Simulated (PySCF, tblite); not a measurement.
# C3H10Si: bond homolysis, part 3 of 3

tblite 0.8.0 and PySCF 2.14.0. Atoms count from 0. The steps go on from the part before.

## 22. Harmonic vibrations (C₂H₇Si radical): PBE0-D3(BJ)/def2-SVP

The job: settings as JSON, then the geometry in Å.

```
{"job": {"xc": "PBE0", "basis": "def2-SVP", "d3": "d3bj", "grid": 2, "kind": "hessian"}, "charge": 0, "multiplicity": 2}
Si    -0.083458     0.080396     0.475444
C     -1.571807    -0.838475    -0.229666
C      1.489185    -0.955686     0.373528
H     -0.348155     0.488841     1.896564
H     -1.748061    -1.774859     0.327259
H     -1.409948    -1.098702    -1.287036
H     -2.484840    -0.227854    -0.164531
H      1.717143    -1.224550    -0.669409
H      2.352736    -0.408954     0.781195
H      1.376228    -1.890833     0.948599
```

Standard output:

```text
coarse grid: 8136 points
cycle   1  E = -369.4266173965  dE = -1.095e-01  |g| = 2.620e-01  |ddm| = 2.053e+00
cycle   2  E = -369.4183545462  dE =  8.263e-03  |g| = 2.912e-01  |ddm| = 5.217e-01
cycle   3  E = -369.4651550844  dE = -4.680e-02  |g| = 1.280e-02  |ddm| = 2.749e-01
cycle   4  E = -369.4652979660  dE = -1.429e-04  |g| = 4.478e-03  |ddm| = 2.797e-02
cycle   5  E = -369.4653160192  dE = -1.805e-05  |g| = 8.544e-04  |ddm| = 8.496e-03
cycle   6  E = -369.4653169828  dE = -9.636e-07  |g| = 2.957e-04  |ddm| = 1.925e-03
final grid: 71952 points
cycle   7  E = -369.5124079260  dE = -1.006e-05  |g| = 4.176e-03  |ddm| = 1.056e-02
cycle   8  E = -369.5124044880  dE =  3.438e-06  |g| = 4.879e-03  |ddm| = 7.858e-03
cycle   9  E = -369.5124172324  dE = -1.274e-05  |g| = 8.041e-05  |ddm| = 4.368e-03
cycle  10  E = -369.5124172374  dE = -5.038e-09  |g| = 2.454e-05  |ddm| = 1.765e-04
cycle  11  E = -369.5124172379  dE = -5.019e-10  |g| = 4.181e-06  |ddm| = 4.516e-05
cycle  12  E = -369.5124172379  dE = -2.763e-11  |g| = 1.477e-06  |ddm| = 1.366e-05
converged SCF energy = -369.5124172379

mode    cm-1
  1     140.0
  2     153.9
  3     200.7
  4     497.7
  5     602.8
  6     649.3
  7     680.1
  8     737.5
  9     852.5
 10     861.2
 11     893.3
 12    1249.5
 13    1256.4
 14    1419.6
 15    1422.2
 16    1427.7
 17    1434.0
 18    2179.1
 19    3046.2
 20    3046.3
 21    3145.9
 22    3146.1
 23    3169.6
 24    3170.0
ZPE 211.629  H(298)-E 228.980  G(298)-E 137.170 kJ/mol  S 307.93 J/(mol K)
```

It took 3.5 min on 1 thread of Arm Neoverse N1, shared host; peak memory 1.4 GiB.

Zero-point energy 211.63 kJ/mol (xTB gave 211.18).

## 23. Single point (C2H7Si radical): M06-2X/def2-TZVP

Geometry: PBE0-D3(BJ)/def2-SVP.

Settings changed since step 22:

```diff
@@ -1,2 +1,2 @@
-{"job": {"xc": "PBE0", "basis": "def2-SVP", "d3": "d3bj", "grid": 2, "kind": "hessian"}, "charge": 0, "multiplicity": 2}
+{"job": {"kind": "sp", "xc": "M06-2X", "basis": "def2-TZVP", "grid": 3}, "charge": 0, "multiplicity": 2}
 Si    -0.083458     0.080396     0.475444
```

Standard output:

```text
coarse grid: 34080 points
cycle   1  E = -369.8206563822  dE = -1.579e-02  |g| = 2.213e-01  |ddm| = 1.519e+00
cycle   2  E = -369.8324000896  dE = -1.174e-02  |g| = 1.768e-01  |ddm| = 2.801e-01
cycle   3  E = -369.8481438667  dE = -1.574e-02  |g| = 2.365e-02  |ddm| = 1.240e-01
cycle   4  E = -369.8486353986  dE = -4.915e-04  |g| = 5.226e-03  |ddm| = 4.326e-02
cycle   5  E = -369.8486692746  dE = -3.388e-05  |g| = 1.895e-03  |ddm| = 1.128e-02
cycle   6  E = -369.8486745809  dE = -5.306e-06  |g| = 4.810e-04  |ddm| = 5.247e-03
final grid: 116072 points
cycle   7  E = -369.8490288630  dE = -6.460e-06  |g| = 1.272e-03  |ddm| = 6.792e-03
cycle   8  E = -369.8490291642  dE = -3.012e-07  |g| = 1.039e-03  |ddm| = 1.615e-03
cycle   9  E = -369.8490296882  dE = -5.240e-07  |g| = 1.357e-04  |ddm| = 7.181e-04
cycle  10  E = -369.8490297043  dE = -1.605e-08  |g| = 5.006e-05  |ddm| = 1.972e-04
cycle  11  E = -369.8490297079  dE = -3.621e-09  |g| = 1.265e-05  |ddm| = 1.345e-04
converged SCF energy = -369.8490297079
```

Run time: 26 s. Hardware: 1 thread of Arm Neoverse N1, shared host; peak memory 0.74 GiB.

## 24. Bond homolysis: M06-2X/def2-TZVP

This step combines the energies above: geometries from PBE0-D3(BJ)/def2-SVP, zero-point and thermal terms from PBE0-D3(BJ)/def2-SVP.

The job: settings as JSON, then the geometry in Å.

```
{"job": {"kind": "bd", "cap": 8, "geom": {"xc": "PBE0", "basis": "def2-SVP", "d3": "d3bj", "grid": 1}, "hess": 1, "level": {"xc": "M06-2X", "basis": "def2-TZVP", "grid": 3}}, "charge": 0, "multiplicity": 1}
C      0.144649     1.712974    -0.486221
Si    -0.088604     0.108712     0.470101
C     -1.558802    -0.847783    -0.213741
C      1.472590    -0.938532     0.370410
H     -0.756255     2.343657    -0.428501
H      0.345882     1.508426    -1.550077
H      0.990036     2.295891    -0.088539
H     -0.356439     0.440475     1.909488
H     -1.719547    -1.781773     0.347201
H     -1.395504    -1.112717    -1.270741
H     -2.484590    -0.254589    -0.153165
H      1.694058    -1.211424    -0.673918
H      2.342238    -0.392244     0.767999
H      1.366974    -1.870151     0.947975
```

Output (the driver's rows laid out field by field):

```text
homolysis bond by bond, M06-2X/def2-TZVP // PBE0-D3(BJ)/def2-SVP

row 1
  atoms                   1 7
  elements                Si H
  length                  1.5012
  fragments               formula C3H9Si, charge 0, multiplicity 2, smiles C[Si](C)C, kept yes, pieces 1, point_group C3v, largest_spin Si 0.906; formula H, charge 0, multiplicity 2, smiles [H], kept yes, pieces 1
  electronic              400.18
  zero_kelvin             375.8
  enthalpy                381.88
  free_energy             345.72

row 2
  atoms                   0 4
  elements                C H
  length                  1.1012
  fragments               formula C3H9Si, charge 0, multiplicity 2, smiles [CH2][SiH](C)C, kept yes, pieces 1, point_group C1, faults imaginary_mode, largest_spin C 1.034; formula H, charge 0, multiplicity 2, smiles [H], kept yes, pieces 1
  electronic              448.79
  zero_kelvin             412.6
  enthalpy                419.39
  free_energy             379.67

row 3
  atoms                   0 1
  elements                C Si
  length                  1.8822
  fragments               formula CH3, charge 0, multiplicity 2, smiles [CH3], kept yes, pieces 1, point_group D3h, largest_spin C 1.111; formula C2H7Si, charge 0, multiplicity 2, smiles C[SiH]C, kept yes, pieces 1, point_group Cs, largest_spin Si 0.94
  electronic              392.13
  zero_kelvin             369.68
  enthalpy                375.51
  free_energy             324.07
```

Run time: 42 min. Hardware: 1 thread of Arm Neoverse N1, shared host; peak memory 0.74 GiB.

Some single points behind these values are not shown above.

Dissociation energies (kJ/mol, gas phase, 298 K for the thermal columns):

```tsv
bond	fragments	electronic	enthalpy	free energy
Si1–H7	C[Si](C)C + [H]	400.2	381.9	345.7
C0–H4	[CH2][SiH](C)C + [H]	448.8	419.4	379.7
C0–Si1	[CH3] + C[SiH]C	392.1	375.5	324.1
```

The driver flags rows whose values are rough: an imaginary mode (C0–H4).

## 25. Single point (C₃H₁₀Si): PBE-D3(BJ)/def2-SV(P)

Geometry: PBE0-D3(BJ)/def2-SVP.

Settings changed since step 24:

```diff
@@ -1,2 +1,2 @@
-{"job": {"kind": "bd", "cap": 8, "geom": {"xc": "PBE0", "basis": "def2-SVP", "d3": "d3bj", "grid": 1}, "hess": 1, "level": {"xc": "M06-2X", "basis": "def2-TZVP", "grid": 3}}, "charge": 0, "multiplicity": 1}
+{"job": {"kind": "sp", "xc": "PBE", "basis": "def2-SV(P)", "d3": "d3bj", "grid": 2}, "charge": 0, "multiplicity": 1}
 C      0.144649     1.712974    -0.486221
```

Standard output:

```text
coarse grid: 11088 points
cycle   1  E = -409.1294645815  dE = -8.151e-02  |g| = 6.823e-01  |ddm| = 3.370e+00
cycle   2  E = -408.9592622958  dE =  1.702e-01  |g| = 1.018e+00  |ddm| = 1.785e+00
cycle   3  E = -409.2555512560  dE = -2.963e-01  |g| = 4.186e-02  |ddm| = 1.126e+00
cycle   4  E = -409.2561671097  dE = -6.159e-04  |g| = 1.516e-02  |ddm| = 9.367e-02
cycle   5  E = -409.2562512800  dE = -8.417e-05  |g| = 1.821e-03  |ddm| = 2.593e-02
cycle   6  E = -409.2562525550  dE = -1.275e-06  |g| = 4.745e-04  |ddm| = 3.790e-03
final grid: 99272 points
cycle   7  E = -409.3266589967  dE =  6.546e-06  |g| = 1.258e-02  |ddm| = 2.497e-02
cycle   8  E = -409.3265962812  dE =  6.272e-05  |g| = 1.977e-02  |ddm| = 3.108e-02
cycle   9  E = -409.3267015294  dE = -1.052e-04  |g| = 2.966e-04  |ddm| = 1.923e-02
cycle  10  E = -409.3267015640  dE = -3.464e-08  |g| = 5.653e-05  |ddm| = 5.955e-04
cycle  11  E = -409.3267015651  dE = -1.108e-09  |g| = 9.170e-06  |ddm| = 9.476e-05
converged SCF energy = -409.3267015651
```

Run time: 6.5 s. Hardware: 1 thread of Arm Neoverse N1, shared host.

## 26. Single point (C3H9Si radical, C[Si](C)C): PBE-D3(BJ)/def2-SV(P)

Geometry: PBE0-D3(BJ)/def2-SVP.

The job: settings as JSON, then the geometry in Å.

```
{"job": {"kind": "sp", "xc": "PBE", "basis": "def2-SV(P)", "d3": "d3bj", "grid": 2}, "charge": 0, "multiplicity": 2}
C      0.168175     1.719241    -0.480958
Si    -0.086040     0.106923     0.467249
C     -1.577718    -0.827284    -0.216057
C      1.465463    -0.964154     0.365153
H     -0.724379     2.361006    -0.424943
H      0.367972     1.509537    -1.546704
H      1.021680     2.289258    -0.083229
H     -1.748724    -1.764232     0.335913
H     -1.415808    -1.084676    -1.277775
H     -2.495128    -0.222533    -0.150957
H      1.677239    -1.234339    -0.684549
H      2.344237    -0.432326     0.760889
H      1.347579    -1.897361     0.936919
```

Standard output:

```text
coarse grid: 10464 points
cycle   1  E = -408.4857861596  dE = -2.431e-02  |g| = 4.805e-01  |ddm| = 2.411e+00
cycle   2  E = -408.3093966941  dE =  1.764e-01  |g| = 7.244e-01  |ddm| = 1.253e+00
cycle   3  E = -408.6114652585  dE = -3.021e-01  |g| = 2.411e-02  |ddm| = 7.852e-01
cycle   4  E = -408.6118021874  dE = -3.369e-04  |g| = 1.123e-02  |ddm| = 6.638e-02
cycle   5  E = -408.6118961862  dE = -9.400e-05  |g| = 5.299e-04  |ddm| = 2.377e-02
cycle   6  E = -408.6118963392  dE = -1.529e-07  |g| = 3.257e-04  |ddm| = 1.477e-03
final grid: 93904 points
cycle   7  E = -408.6822216625  dE =  7.000e-06  |g| = 8.934e-03  |ddm| = 1.819e-02
cycle   8  E = -408.6821592462  dE =  6.242e-05  |g| = 1.399e-02  |ddm| = 2.230e-02
cycle   9  E = -408.6822647761  dE = -1.055e-04  |g| = 2.703e-04  |ddm| = 1.360e-02
cycle  10  E = -408.6822648338  dE = -5.773e-08  |g| = 4.826e-05  |ddm| = 5.826e-04
cycle  11  E = -408.6822648352  dE = -1.386e-09  |g| = 1.261e-05  |ddm| = 8.060e-05
converged SCF energy = -408.6822648352
```

It took 7.6 s on 1 thread of Arm Neoverse N1, shared host.

## 27. Single point (H radical): PBE-D3(BJ)/def2-SV(P)

Geometry: atom.

The job: settings as JSON, then the geometry in Å.

```
{"job": {"kind": "sp", "xc": "PBE", "basis": "def2-SV(P)", "d3": "d3bj", "grid": 2}, "charge": 0, "multiplicity": 2}
H      0.000000     0.000000     0.000000
```

Standard output:

```text
coarse grid: 624 points
cycle   1  E = -0.4962223829  dE = -4.923e-02  |g| = 4.192e-02  |ddm| = 4.595e-01
cycle   2  E = -0.4986207636  dE = -2.398e-03  |g| = 4.325e-03  |ddm| = 1.233e-01
cycle   3  E = -0.4986463228  dE = -2.556e-05  |g| = 4.399e-05  |ddm| = 1.163e-02
cycle   4  E = -0.4986463246  dE = -1.868e-09  |g| = 2.385e-05  |ddm| = 5.359e-05
final grid: 5376 points
cycle   5  E = -0.4986987196  dE = -3.506e-08  |g| = 1.852e-05  |ddm| = 4.781e-04
cycle   6  E = -0.4986987200  dE = -4.622e-10  |g| = 2.125e-06  |ddm| = 5.488e-05
converged SCF energy = -0.4986987200
```

It took 0.07 s on 1 thread of Arm Neoverse N1, shared host.

## 28. Single point (C3H9Si radical, [CH2][SiH](C)C): PBE-D3(BJ)/def2-SV(P)

Geometry: PBE0-D3(BJ)/def2-SVP.

The job: settings as JSON, then the geometry in Å.

```
{"job": {"kind": "sp", "xc": "PBE", "basis": "def2-SV(P)", "d3": "d3bj", "grid": 2}, "charge": 0, "multiplicity": 2}
C      0.267984     1.635663    -0.516430
Si    -0.041591     0.079775     0.447809
C     -1.481749    -0.863413    -0.308557
C      1.505783    -0.997294     0.485438
H     -0.214940     1.847913    -1.477017
H      0.962791     2.414729    -0.181610
H     -0.379232     0.449196     1.864505
H     -1.685226    -1.789189     0.252014
H     -1.262707    -1.140770    -1.352045
H     -2.399814    -0.255698    -0.303353
H      1.777878    -1.323673    -0.530649
H      2.361815    -0.447625     0.906396
H      1.340814    -1.894880     1.102495
```

Standard output:

```text
coarse grid: 10464 points
cycle   1  E = -408.4893848283  dE = -7.395e-02  |g| = 4.263e-01  |ddm| = 2.350e+00
cycle   2  E = -408.3637140465  dE =  1.257e-01  |g| = 6.268e-01  |ddm| = 1.121e+00
cycle   3  E = -408.5894501505  dE = -2.257e-01  |g| = 3.870e-02  |ddm| = 7.057e-01
cycle   4  E = -408.5902257076  dE = -7.756e-04  |g| = 2.172e-02  |ddm| = 7.819e-02
cycle   5  E = -408.5904900882  dE = -2.644e-04  |g| = 5.924e-03  |ddm| = 2.799e-02
cycle   6  E = -408.5905151788  dE = -2.509e-05  |g| = 1.267e-03  |ddm| = 1.003e-02
cycle   7  E = -408.5905161782  dE = -9.994e-07  |g| = 6.410e-04  |ddm| = 2.274e-03
final grid: 93904 points
cycle   8  E = -408.6620406128  dE =  4.673e-06  |g| = 8.271e-03  |ddm| = 1.654e-02
cycle   9  E = -408.6619885829  dE =  5.203e-05  |g| = 1.279e-02  |ddm| = 2.095e-02
cycle  10  E = -408.6620778981  dE = -8.932e-05  |g| = 5.706e-04  |ddm| = 1.282e-02
cycle  11  E = -408.6620780978  dE = -1.998e-07  |g| = 9.101e-05  |ddm| = 7.420e-04
cycle  12  E = -408.6620781032  dE = -5.336e-09  |g| = 2.390e-05  |ddm| = 1.547e-04
converged SCF energy = -408.6620781032
```

Wall time 8 s (1 thread of Arm Neoverse N1, shared host).

## 29. Single point (CH3 radical): PBE-D3(BJ)/def2-SV(P)

Geometry: PBE0-D3(BJ)/def2-SVP.

The job: settings as JSON, then the geometry in Å.

```
{"job": {"kind": "sp", "xc": "PBE", "basis": "def2-SV(P)", "d3": "d3bj", "grid": 2}, "charge": 0, "multiplicity": 2}
C      0.186159     1.967725    -0.649935
H     -0.825423     2.275882    -0.383976
H      0.357462     1.379705    -1.552099
H      1.026357     2.247262    -0.013616
```

Standard output:

```text
coarse grid: 2952 points
cycle   1  E = -39.7093938693  dE = -1.547e-01  |g| = 1.585e-01  |ddm| = 1.170e+00
cycle   2  E = -39.7020214043  dE =  7.372e-03  |g| = 1.986e-01  |ddm| = 3.553e-01
cycle   3  E = -39.7250036816  dE = -2.298e-02  |g| = 6.375e-03  |ddm| = 1.946e-01
cycle   4  E = -39.7250432988  dE = -3.962e-05  |g| = 1.135e-03  |ddm| = 1.014e-02
cycle   5  E = -39.7250451808  dE = -1.882e-06  |g| = 2.347e-04  |ddm| = 2.521e-03
final grid: 27328 points
cycle   6  E = -39.7337293163  dE = -1.318e-06  |g| = 3.820e-03  |ddm| = 6.037e-03
cycle   7  E = -39.7337235050  dE =  5.811e-06  |g| = 4.992e-03  |ddm| = 8.225e-03
cycle   8  E = -39.7337376252  dE = -1.412e-05  |g| = 2.279e-05  |ddm| = 4.653e-03
cycle   9  E = -39.7337376259  dE = -6.621e-10  |g| = 7.688e-06  |ddm| = 4.645e-05
converged SCF energy = -39.7337376259
```

Run time: 0.5 s. Hardware: 1 thread of Arm Neoverse N1, shared host.

## 30. Single point (C₂H₇Si radical): PBE-D3(BJ)/def2-SV(P)

Geometry: PBE0-D3(BJ)/def2-SVP.

The job: settings as JSON, then the geometry in Å.

```
{"job": {"kind": "sp", "xc": "PBE", "basis": "def2-SV(P)", "d3": "d3bj", "grid": 2}, "charge": 0, "multiplicity": 2}
Si    -0.083458     0.080396     0.475444
C     -1.571807    -0.838475    -0.229666
C      1.489185    -0.955686     0.373528
H     -0.348155     0.488841     1.896564
H     -1.748061    -1.774859     0.327259
H     -1.409948    -1.098702    -1.287036
H     -2.484840    -0.227854    -0.164531
H      1.717143    -1.224550    -0.669409
H      2.352736    -0.408954     0.781195
H      1.376228    -1.890833     0.948599
```

Standard output:

```text
coarse grid: 8136 points
cycle   1  E = -369.2963860441  dE = -7.530e-02  |g| = 3.946e-01  |ddm| = 2.068e+00
cycle   2  E = -369.1628330285  dE =  1.336e-01  |g| = 6.131e-01  |ddm| = 1.007e+00
cycle   3  E = -369.3810666834  dE = -2.182e-01  |g| = 2.906e-02  |ddm| = 6.590e-01
cycle   4  E = -369.3817422608  dE = -6.756e-04  |g| = 9.092e-03  |ddm| = 7.723e-02
cycle   5  E = -369.3818141995  dE = -7.194e-05  |g| = 1.251e-03  |ddm| = 1.969e-02
cycle   6  E = -369.3818153685  dE = -1.169e-06  |g| = 3.319e-04  |ddm| = 2.667e-03
final grid: 71952 points
cycle   7  E = -369.4444971302  dE =  5.609e-06  |g| = 7.357e-03  |ddm| = 1.279e-02
cycle   8  E = -369.4444479927  dE =  4.914e-05  |g| = 1.200e-02  |ddm| = 1.805e-02
cycle   9  E = -369.4445261677  dE = -7.818e-05  |g| = 2.593e-04  |ddm| = 1.155e-02
cycle  10  E = -369.4445262310  dE = -6.324e-08  |g| = 2.958e-05  |ddm| = 6.256e-04
cycle  11  E = -369.4445262316  dE = -6.006e-10  |g| = 6.161e-06  |ddm| = 5.120e-05
converged SCF energy = -369.4445262316
```

It took 4.1 s on 1 thread of Arm Neoverse N1, shared host.

## 31. Bond homolysis: PBE-D3(BJ)/def2-SV(P)

This step combines the energies above: geometries from PBE0-D3(BJ)/def2-SVP, zero-point and thermal terms from PBE0-D3(BJ)/def2-SVP.

The job: settings as JSON, then the geometry in Å.

```
{"job": {"kind": "bd", "cap": 8, "geom": {"xc": "PBE0", "basis": "def2-SVP", "d3": "d3bj", "grid": 1}, "hess": 1, "level": {"xc": "PBE", "basis": "def2-SV(P)", "d3": "d3bj"}}, "charge": 0, "multiplicity": 1}
C      0.144649     1.712974    -0.486221
Si    -0.088604     0.108712     0.470101
C     -1.558802    -0.847783    -0.213741
C      1.472590    -0.938532     0.370410
H     -0.756255     2.343657    -0.428501
H      0.345882     1.508426    -1.550077
H      0.990036     2.295891    -0.088539
H     -0.356439     0.440475     1.909488
H     -1.719547    -1.781773     0.347201
H     -1.395504    -1.112717    -1.270741
H     -2.484590    -0.254589    -0.153165
H      1.694058    -1.211424    -0.673918
H      2.342238    -0.392244     0.767999
H      1.366974    -1.870151     0.947975
```

Output (the driver's rows laid out field by field):

```text
homolysis bond by bond, PBE-D3(BJ)/def2-SV(P) // PBE0-D3(BJ)/def2-SVP

row 1
  atoms                   1 7
  elements                Si H
  length                  1.5012
  fragments               formula C3H9Si, charge 0, multiplicity 2, smiles C[Si](C)C, kept yes, pieces 1, point_group C3v, largest_spin Si 0.883; formula H, charge 0, multiplicity 2, smiles [H], kept yes, pieces 1
  electronic              382.64
  zero_kelvin             358.25
  enthalpy                364.34
  free_energy             328.18

row 2
  atoms                   0 4
  elements                C H
  length                  1.1012
  fragments               formula C3H9Si, charge 0, multiplicity 2, smiles [CH2][SiH](C)C, kept yes, pieces 1, point_group C1, faults imaginary_mode, largest_spin C 1.002; formula H, charge 0, multiplicity 2, smiles [H], kept yes, pieces 1
  electronic              435.64
  zero_kelvin             399.45
  enthalpy                406.24
  free_energy             366.52

row 3
  atoms                   0 1
  elements                C Si
  length                  1.8822
  fragments               formula CH3, charge 0, multiplicity 2, smiles [CH3], kept yes, pieces 1, point_group D3h, largest_spin C 1.091; formula C2H7Si, charge 0, multiplicity 2, smiles C[SiH]C, kept yes, pieces 1, point_group Cs, largest_spin Si 0.923
  electronic              389.72
  zero_kelvin             367.27
  enthalpy                373.1
  free_energy             321.66
```

Wall time 27 s (1 thread of Arm Neoverse N1, shared host).

Dissociation energies (kJ/mol, gas phase, 298 K for the thermal columns):

```tsv
bond	fragments	electronic	enthalpy	free energy
Si1–H7	C[Si](C)C + [H]	382.6	364.3	328.2
C0–H4	[CH2][SiH](C)C + [H]	435.6	406.2	366.5
C0–Si1	[CH3] + C[SiH]C	389.7	373.1	321.7
```

The driver flags rows whose values are rough: an imaginary mode (C0–H4).

## 32. Results

This closing draws on all 3 parts.

| quantity | value |
| --- | --- |
| strongest single infrared mode (GFN2-xTB) | 2158 cm⁻¹, 369 km/mol |
| zero-point energy (GFN2-xTB) | 74.2 kcal/mol |
| point group | C3v |
| rotational constants (main isotopes) | 5.28, 5.27, 3.12 GHz |
| bond enthalpy (ΔH), Si1–H7 (M06-2X/def2-TZVP) | 381.9 kJ/mol |
| bond enthalpy (ΔH), C0–H4 (M06-2X/def2-TZVP) | 419.4 kJ/mol |
| bond enthalpy (ΔH), C0–Si1 (M06-2X/def2-TZVP) | 375.5 kJ/mol |
| bond enthalpy (ΔH), Si1–H7 (PBE-D3(BJ)/def2-SV(P)) | 364.3 kJ/mol |
| bond enthalpy (ΔH), C0–H4 (PBE-D3(BJ)/def2-SV(P)) | 406.2 kJ/mol |

In words: All 36 modes are real, so the xTB geometry is a minimum. The strongest single mode, at 2158 cm⁻¹, moves mainly H7. GFN2-xTB is a fitted tight-binding method: band positions and strengths are rough. Its intensities can rank the bands wrongly. The optimisation took 3 steps and gained 0.059 eV; among the close pairs (by a distance rule), Si1–H7 changed most, from 1.475 to 1.501 Å (PBE0/def2-SVP). At M06-2X/def2-TZVP the bond enthalpy (ΔH) runs from 375.5 kJ/mol (C0–Si1) to 419.4 kJ/mol (C0–H4). The driver flags rows whose values are rough: an imaginary mode (C0–H4). At PBE-D3(BJ)/def2-SV(P) the bond enthalpy (ΔH) runs from 364.3 kJ/mol (Si1–H7) to 406.2 kJ/mol (C0–H4).
